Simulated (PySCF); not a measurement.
# C3H8SeSi: runs on many settings

Aim: see how C3H8SeSi (`[SiH3][Se]C1CC1`) answers to the choice of functional, basis, grid and SCF options.

Programs: PySCF 2.14.0, with density-fitted response routines of our own. Each step states its level of theory. These are calculated values for one molecule, in the gas phase or a continuum, unless marked as measured. Atoms are numbered from 0 throughout.

## 1. Starting geometry

13 atoms, charge 0, multiplicity 1; geometry from: GFN2-xTB.

Bonds of the start (Å): Si0–Se1 2.27, Se1–C2 1.95, C2–C3 1.49, C3–C4 1.50, C4–C2 1.50, Si0–H5 1.45, Si0–H6 1.46, Si0–H7 1.46, C2–H8 1.08, C3–H9 1.08, C3–H10 1.08, C4–H11 1.08, C4–H12 1.08.

## 2. NMR shieldings: PBE0/pcSseg-1

What the job is given:

```
{"job": {"kind": "nmr", "xc": "PBE0", "basis": "pcSseg-1"}, "charge": 0, "multiplicity": 1}
Si     2.462190    -0.170666    -0.437066
Se     0.522380    -1.148108    -1.111417
C     -0.692706     0.213821    -0.426920
C     -2.077777    -0.175899    -0.023242
C     -1.075931     0.209511     1.018794
H      3.494740    -1.130909    -0.795327
H      2.394849     0.068758     1.002577
H      2.616304     1.099594    -1.143447
H     -0.546940     1.165327    -0.924606
H     -2.885740     0.503291    -0.251894
H     -2.350535    -1.218768    -0.093899
H     -1.181694     1.160336     1.520434
H     -0.683529    -0.575801     1.648286
```

Method: GIAO PBE0/pcSseg-1 NMR shielding, non-relativistic, gas phase.

Run with:

```
$ OMP_NUM_THREADS=1 python probes_run.py task.json out
```

One launch serves the whole session: the jobs run in the order shown.

The log of the run:

```text
coarse grid: 49064 points
cycle   1  E = -2809.2950828404  dE = -5.393e-01  |g| = 6.912e-01  |ddm| = 3.344e+00
cycle   2  E = -2809.2981886758  dE = -3.106e-03  |g| = 4.363e-01  |ddm| = 5.440e-01
cycle   3  E = -2809.3199443191  dE = -2.176e-02  |g| = 1.326e-01  |ddm| = 3.924e-01
cycle   4  E = -2809.3240770991  dE = -4.133e-03  |g| = 3.190e-02  |ddm| = 1.531e-01
cycle   5  E = -2809.3243187441  dE = -2.416e-04  |g| = 9.147e-03  |ddm| = 3.603e-02
cycle   6  E = -2809.3243394318  dE = -2.069e-05  |g| = 1.185e-03  |ddm| = 8.682e-03
cycle   7  E = -2809.3243397213  dE = -2.895e-07  |g| = 2.890e-04  |ddm| = 1.454e-03
final grid: 101600 points
cycle   8  E = -2809.3243600647  dE = -1.921e-08  |g| = 2.845e-04  |ddm| = 1.182e-03
cycle   9  E = -2809.3243600605  dE =  4.108e-09  |g| = 3.095e-04  |ddm| = 6.422e-04
cycle  10  E = -2809.3243600874  dE = -2.687e-08  |g| = 4.180e-05  |ddm| = 3.457e-04
cycle  11  E = -2809.3243600878  dE = -4.034e-10  |g| = 5.644e-06  |ddm| = 4.184e-05
converged SCF energy = -2809.3243600878

GIAO shielding tensors (ppm)
atom      isotropic    diamagn.    paramagn.     s11        s22        s33       span
  0 Si     411.309     879.513    -468.204    365.136    408.099    460.691     95.556
  1 Se    1911.115    3000.543   -1089.428   1390.847   1725.440   2617.057   1226.210
  2 C      171.108     249.050     -77.942    137.115    155.854    220.354     83.239
  3 C      177.794     254.000     -76.206    144.687    176.609    212.087     67.401
  4 C      175.323     250.766     -75.443    133.002    177.028    215.940     82.939
  5 H       27.160      28.448      -1.288     23.202     24.361     33.916     10.714
  6 H       26.964      29.355      -2.390     22.406     25.677     32.810     10.404
  7 H       27.006      28.912      -1.905     22.585     24.883     33.550     10.965
  8 H       29.910      31.858      -1.948     21.225     28.018     40.487     19.262
  9 H       30.826      30.392       0.434     24.678     26.094     41.706     17.028
 10 H       31.039      31.270      -0.230     24.510     29.436     39.173     14.663
 11 H       30.792      30.841      -0.049     25.165     25.868     41.341     16.176
 12 H       31.216      31.212       0.004     25.454     29.401     38.791     13.337
```

It took 37 s on 1 thread of Arm Neoverse N1, shared host; peak memory 0.7 GiB.

The references, computed at this level on geometries of the same kind, shield at (ppm): 1H TMS 31.72, 13C TMS 186.9, 29Si TMS 349.2, 77Se Me2Se 1758. Their shielding less the atom's gives the shift. The references are single molecules in the gas phase. Atoms listed in one row are averaged.

```tsv
atoms	environment	σ (ppm)	δ (ppm)
C2	three-membered-ring carbon	171.1	15.8
C3, C4	three-membered-ring carbon	176.6	10.4
H5, H6, H7	hydrogen on a silicon bonded to Se	27.04	4.67
H8	hydrogen on a three-membered-ring carbon	29.91	1.81
H9, H11	hydrogen on a three-membered-ring carbon	30.81	0.91
H10, H12	hydrogen on a three-membered-ring carbon	31.13	0.59
Si0	silicon bonded to Se, 3 H	411.3	-62.2
Se1	selenium bonded to C, Si	1911	-153
```

The run also stored atomic charges by several schemes (e):

```tsv
atoms	Mulliken	IAO	Hirshfeld	ESP fit
Si0	0.51	0.48	0.27	0.23
Se1	-0.28	-0.10	-0.05	-0.23
C2	-0.37	-0.25	-0.06	-0.03
C3, C4	-0.17	-0.29	-0.09	-0.31
```

Mayer bond orders: Si0–Se1 0.95, Se1–C2 1.01, C2–C3 0.94, C3–C4 0.98, C4–C2 0.91.

Ring of atoms C2, C3, C4: NICS(0) -43.7, NICS(1) -8.5, NICS(1)zz -22.1 ppm (means of both faces).

In rings of three or four atoms NICS is ruled by the nearby σ bonds, so it says little on aromaticity.

The fields below are evaluated on a grid from the run's orbitals.

Frontier orbitals at PBE0/pcSseg-1, with the share of their density that lies nearest to each atom:

```tsv
orbital	energy (eV)	lies on
HOMO	-6.47	Se1 77 %
LUMO	0.16	Se1 32 %; Si0 17 %; H6, H7 about 12 % each
```

ELF in a plane through or near 4 of the atoms.

Ten even steps from ' ' (0.00) to '@' (1.00):
```
                                                        
                                                        
                                                        
              ..==++::                                  
            ..##@@@@@@::        ..--::                  
            --@@@@@@@@++    ..::++**==                  
            ==@@@@@@@@++    --++####**..                
          ..--%%@@@@@@--    ++++..--**::..              
        ..::::::::****..  ..****++--%%==..              
      ..++**++..##::----..--##%%**%%%%**==::            
      --##%%##..++::****--++++--**====##%%**..          
      ==%%@@%%--..--%%**==##**--%%**--%%%%##--          
      ::**##**--::##%%++::++##**%%##++**##++..          
        ::--::....++##**==++==--====--::::..            
                  ++%%%%%%##--........                  
                  ++%%@@%%##--                          
                  ==##%%%%##::                          
                  ..==++++==..                          
                        ..                              
                                                        
```
The map spans 12.5 Å across and 8.3 Å up, centred on the molecule. Atoms in the plane (x, y in Å): Si0 (-2.5, 0.0), C3 (2.0, -0.4), C4 (1.2, 0.8), H6 (-2.2, 1.4).

On the surface of density 0.002 e/bohr³ the electrostatic potential runs from -0.91 V near Se1 to 1.11 V near H5.

## 3. TDDFT and polarisability: PBE0/def2-SVPD

Same as in step 2 but for these lines:

```diff
@@ -1,2 +1,2 @@
-{"job": {"kind": "nmr", "xc": "PBE0", "basis": "pcSseg-1"}, "charge": 0, "multiplicity": 1}
+{"job": {"kind": "uv", "xc": "PBE0", "basis": "def2-SVPD", "nstates": 6, "ntriplets": 2}, "charge": 0, "multiplicity": 1}
 Si     2.462190    -0.170666    -0.437066
```

Method: TDDFT PBE0/def2-SVPD, vertical, gas phase, core orbitals frozen in the response.

The log of the run:

```text
coarse grid: 49064 points
cycle   1  E = -2809.1272248257  dE = -4.573e-01  |g| = 2.719e-01  |ddm| = 4.730e+00
cycle   2  E = -2809.1272345613  dE = -9.736e-06  |g| = 2.706e-01  |ddm| = 8.315e-01
cycle   3  E = -2809.1476054789  dE = -2.037e-02  |g| = 4.850e-02  |ddm| = 4.358e-01
cycle   4  E = -2809.1481288618  dE = -5.234e-04  |g| = 1.460e-02  |ddm| = 1.015e-01
cycle   5  E = -2809.1481777225  dE = -4.886e-05  |g| = 8.012e-03  |ddm| = 3.119e-02
cycle   6  E = -2809.1481923131  dE = -1.459e-05  |g| = 7.567e-04  |ddm| = 1.182e-02
cycle   7  E = -2809.1481924721  dE = -1.590e-07  |g| = 3.282e-04  |ddm| = 2.113e-03
final grid: 101600 points
cycle   8  E = -2809.1482078351  dE = -2.943e-08  |g| = 4.274e-04  |ddm| = 6.746e-03
cycle   9  E = -2809.1482078080  dE =  2.715e-08  |g| = 5.431e-04  |ddm| = 1.552e-03
cycle  10  E = -2809.1482078776  dE = -6.967e-08  |g| = 4.823e-05  |ddm| = 8.465e-04
cycle  11  E = -2809.1482078783  dE = -6.116e-10  |g| = 6.006e-06  |ddm| = 7.477e-05
converged SCF energy = -2809.1482078783

Static polarisability (au): isotropic 90.801, principal 74.537 85.839 112.027

Singlet excitations
state   eV       nm        f      main configurations
  1   4.9326    251.4   0.00382   H->L 0.92
  2   5.3839    230.3   0.01628   H->L+1 0.93
  3   6.0701    204.3   0.00627   H->L+2 0.97
  4   6.3443    195.4   0.00465   H->L+3 0.63, H->L+5 0.14, H->L+6 0.12
  5   6.4599    191.9   0.00548   H->L+5 0.55, H-1->L 0.21, H->L+3 0.09
  6   6.5048    190.6   0.02523   H->L+4 0.86, H->L+5 0.11

Triplet excitations (Tamm-Dancoff, eV): 4.4946 4.9924
```

Run time: 45 s. Hardware: 1 thread of Arm Neoverse N1, shared host; peak memory 0.8 GiB.

The orbitals next to the gap, with their largest atomic shares:

```tsv
orbital	eV	atoms
HOMO−3	-9.44	C2 25 %, C4 18 %, Se1 12 %
HOMO−2	-8.77	C3 27 %, C4 21 %, Se1 17 %
HOMO−1	-8.05	Se1 44 %, C2 16 %, Si0 14 %
HOMO	-6.47	Se1 70 %, Si0 9 %, C2 9 %
LUMO	-0.07	Se1 44 %, Si0 24 %, H6 7 %
LUMO+1	0.19	Se1 36 %, Si0 25 %, C2 11 %
LUMO+2	0.64	Si0 28 %, Se1 21 %, H5 8 %
```

With each of the 6 states as a Gaussian band of 0.4 eV half-width at 1/e, the curve within the window shown has maxima at 231 nm (ε 720), 192 nm (ε 1,500) L/(mol cm). Beyond the last state computed it falls off for lack of states. The curve at chosen wavelengths:

nm, ε (L/mol/cm) and a bar:
```
      182        746 ###############
      186       1185 ########################
      190       1466 ##############################
      194       1472 ##############################
      198       1253 #########################
      203        878 ##################
      207        637 #############
      211        503 ##########
      215        478 #########
      219        533 ###########
      223        620 ############
      227        692 ##############
      231        718 ##############
      236        675 ##############
      240        597 ############
      244        502 ##########
      248        408 ########
      252        322 ######
      256        250 #####
      260        190 ####
      264        141 ###
      269         94 ##
      273         66 #
      277         45 #
      281         30 
      285         19
```

Leading natural transition orbitals of singlet state 6: the hole lies on Se1 77 %; the particle on H8 24 %; Se1 14 %; H12 13 %.

Leading natural transition orbitals of singlet state 1: the hole lies on Se1 78 %; the particle on Se1 40 %; C2 12 %; Si0 11 %.

Further results of this job:

```tsv
property	computed
dipole moment (D)	1.55
polarisability (Å³)	13.46
HOMO–LUMO gap (eV)	6.40
−ε(HOMO) (eV)	6.47
```

## 4. NMR shieldings: OPBE/6-311G**

Same as in step 3 but for these lines:

```diff
@@ -1,2 +1,2 @@
-{"job": {"kind": "uv", "xc": "PBE0", "basis": "def2-SVPD", "nstates": 6, "ntriplets": 2}, "charge": 0, "multiplicity": 1}
+{"job": {"kind": "nmr", "xc": "OPBE", "basis": "6-311G**", "pop": false, "scf": {"aux": "def2-qzvpp-jkfit"}, "grid": 3}, "charge": 0, "multiplicity": 1}
 Si     2.462190    -0.170666    -0.437066
```

With the program's defaults for keys left out, this is: GIAO OPBE/6-311G** NMR shielding, non-relativistic, gas phase.

The log of the run:

```text
final grid: 160424 points
cycle   1  E = -2810.7067069022  dE = -2.529e+00  |g| = 1.872e+00  |ddm| = 2.931e+00
cycle   2  E = -2810.6597129407  dE =  4.699e-02  |g| = 8.261e-01  |ddm| = 9.278e-01
cycle   3  E = -2810.6574183230  dE =  2.295e-03  |g| = 6.864e-01  |ddm| = 1.067e+00
cycle   4  E = -2810.7600600817  dE = -1.026e-01  |g| = 1.410e-01  |ddm| = 6.732e-01
cycle   5  E = -2810.7651340427  dE = -5.074e-03  |g| = 4.008e-02  |ddm| = 1.595e-01
cycle   6  E = -2810.7655080519  dE = -3.740e-04  |g| = 1.133e-02  |ddm| = 3.899e-02
cycle   7  E = -2810.7655410637  dE = -3.301e-05  |g| = 1.532e-03  |ddm| = 1.220e-02
cycle   8  E = -2810.7655417881  dE = -7.244e-07  |g| = 6.345e-04  |ddm| = 2.776e-03
cycle   9  E = -2810.7655418782  dE = -9.006e-08  |g| = 1.696e-04  |ddm| = 9.708e-04
cycle  10  E = -2810.7655418842  dE = -6.044e-09  |g| = 5.181e-05  |ddm| = 2.593e-04
cycle  11  E = -2810.7655418852  dE = -9.322e-10  |g| = 1.278e-05  |ddm| = 7.688e-05
converged SCF energy = -2810.7655418852

GIAO shielding tensors (ppm)
atom      isotropic    diamagn.    paramagn.     s11        s22        s33       span
  0 Si     421.916     881.246    -459.331    375.340    417.732    472.675     97.335
  1 Se    1900.094    3000.457   -1100.363   1422.048   1706.980   2571.253   1149.205
  2 C      171.232     247.798     -76.566    139.222    155.921    218.552     79.329
  3 C      181.231     252.493     -71.263    151.598    180.503    211.590     59.992
  4 C      179.060     250.469     -71.408    141.069    180.759    215.352     74.283
  5 H       27.216      29.010      -1.793     23.532     24.430     33.687     10.155
  6 H       26.995      30.060      -3.065     22.616     25.632     32.736     10.120
  7 H       27.053      29.516      -2.463     22.848     24.861     33.451     10.603
  8 H       29.917      31.587      -1.670     21.561     28.134     40.055     18.494
  9 H       31.091      30.689       0.402     25.197     26.666     41.410     16.213
 10 H       31.236      31.164       0.072     24.941     29.892     38.874     13.933
 11 H       31.033      31.345      -0.312     25.601     26.435     41.064     15.463
 12 H       31.375      31.482      -0.107     25.870     29.806     38.450     12.580
```

Run time: 47 s. Hardware: 1 thread of Arm Neoverse N1, shared host; peak memory 0.69 GiB.

Key values: σ C2 171.2, C3 180.1, Si0 421.9, Se1 1900, H5 27.09, H8 29.92 ppm (means over like atoms).

## 5. Ultraviolet spectrum: HF/def2-TZVP

Same as in step 4 but for these lines:

```diff
@@ -1,2 +1,2 @@
-{"job": {"kind": "nmr", "xc": "OPBE", "basis": "6-311G**", "pop": false, "scf": {"aux": "def2-qzvpp-jkfit"}, "grid": 3}, "charge": 0, "multiplicity": 1}
+{"job": {"kind": "uv", "xc": "HF", "basis": "def2-TZVP", "nstates": 12, "ntriplets": 5, "tda": true, "scf": {"aux": "def2-universal-jkfit"}, "grid": 3}, "charge": 0, "multiplicity": 1}
 Si     2.462190    -0.170666    -0.437066
```

With the program's defaults for keys left out, this is: TDA HF/def2-TZVP, vertical, gas phase, core orbitals frozen in the response.

The log of the run:

```text
final grid: 160424 points
cycle   1  E = -2806.9983576301  dE = -1.226e-03  |g| = 4.209e-01  |ddm| = 2.626e+00
cycle   2  E = -2807.0599978093  dE = -6.164e-02  |g| = 1.774e-01  |ddm| = 4.809e-01
cycle   3  E = -2807.0684999064  dE = -8.502e-03  |g| = 6.592e-02  |ddm| = 1.985e-01
cycle   4  E = -2807.0700990912  dE = -1.599e-03  |g| = 1.679e-02  |ddm| = 7.985e-02
cycle   5  E = -2807.0701824007  dE = -8.331e-05  |g| = 3.498e-03  |ddm| = 1.953e-02
cycle   6  E = -2807.0701929213  dE = -1.052e-05  |g| = 1.288e-03  |ddm| = 9.697e-03
cycle   7  E = -2807.0701941486  dE = -1.227e-06  |g| = 4.334e-04  |ddm| = 3.104e-03
cycle   8  E = -2807.0701942974  dE = -1.487e-07  |g| = 1.381e-04  |ddm| = 1.088e-03
cycle   9  E = -2807.0701943106  dE = -1.323e-08  |g| = 3.733e-05  |ddm| = 3.050e-04
cycle  10  E = -2807.0701943116  dE = -1.053e-09  |g| = 9.656e-06  |ddm| = 1.041e-04
cycle  11  E = -2807.0701943117  dE = -5.821e-11  |g| = 3.370e-06  |ddm| = 2.535e-05
converged SCF energy = -2807.0701943117

Static polarisability (au): isotropic 82.414, principal 66.691 78.728 101.824

Singlet excitations
state   eV       nm        f      main configurations
  1   5.7144    217.0   0.00269   H->L 0.43, H->L+1 0.41
  2   6.8847    180.1   0.02008   H->L 0.43, H->L+1 0.37
  3   7.6440    162.2   0.03198   H-1->L+1 0.34, H-1->L 0.31, H->L+3 0.13
  4   8.0966    153.1   0.01223   H->L+4 0.53, H->L+2 0.19
  5   8.2388    150.5   0.02256   H->L+3 0.48, H-1->L+1 0.23
  6   8.3192    149.0   0.00307   H->L+2 0.42, H->L+4 0.17, H->L+1 0.10
  7   8.8496    140.1   0.57155   H-1->L 0.43, H->L+3 0.16, H->L+5 0.12
  8   8.9125    139.1   0.23590   H->L+5 0.30, H->L+2 0.10, H-2->L+1 0.10
  9   9.0921    136.4   0.13076   H-2->L+1 0.25, H-2->L 0.17, H->L+5 0.17
 10   9.4098    131.8   0.02700   H-1->L+3 0.29, H->L+6 0.18
 11   9.4508    131.2   0.03615   H-1->L+2 0.31, H-1->L+4 0.27, H-1->L+3 0.13
 12   9.6062    129.1   0.16134   H->L+7 0.16, H->L+8 0.13, H-1->L+4 0.12

Triplet excitations (Tamm-Dancoff, eV): 4.9964 6.1344 6.2665 7.1747 7.3399
```

Run time: 22 s. Hardware: 1 thread of Arm Neoverse N1, shared host; peak memory 0.89 GiB.

In short: HOMO -8.97 eV, LUMO 3.12 eV; lowest singlet 5.71 eV.

(Part 1 of 2 ends here.)
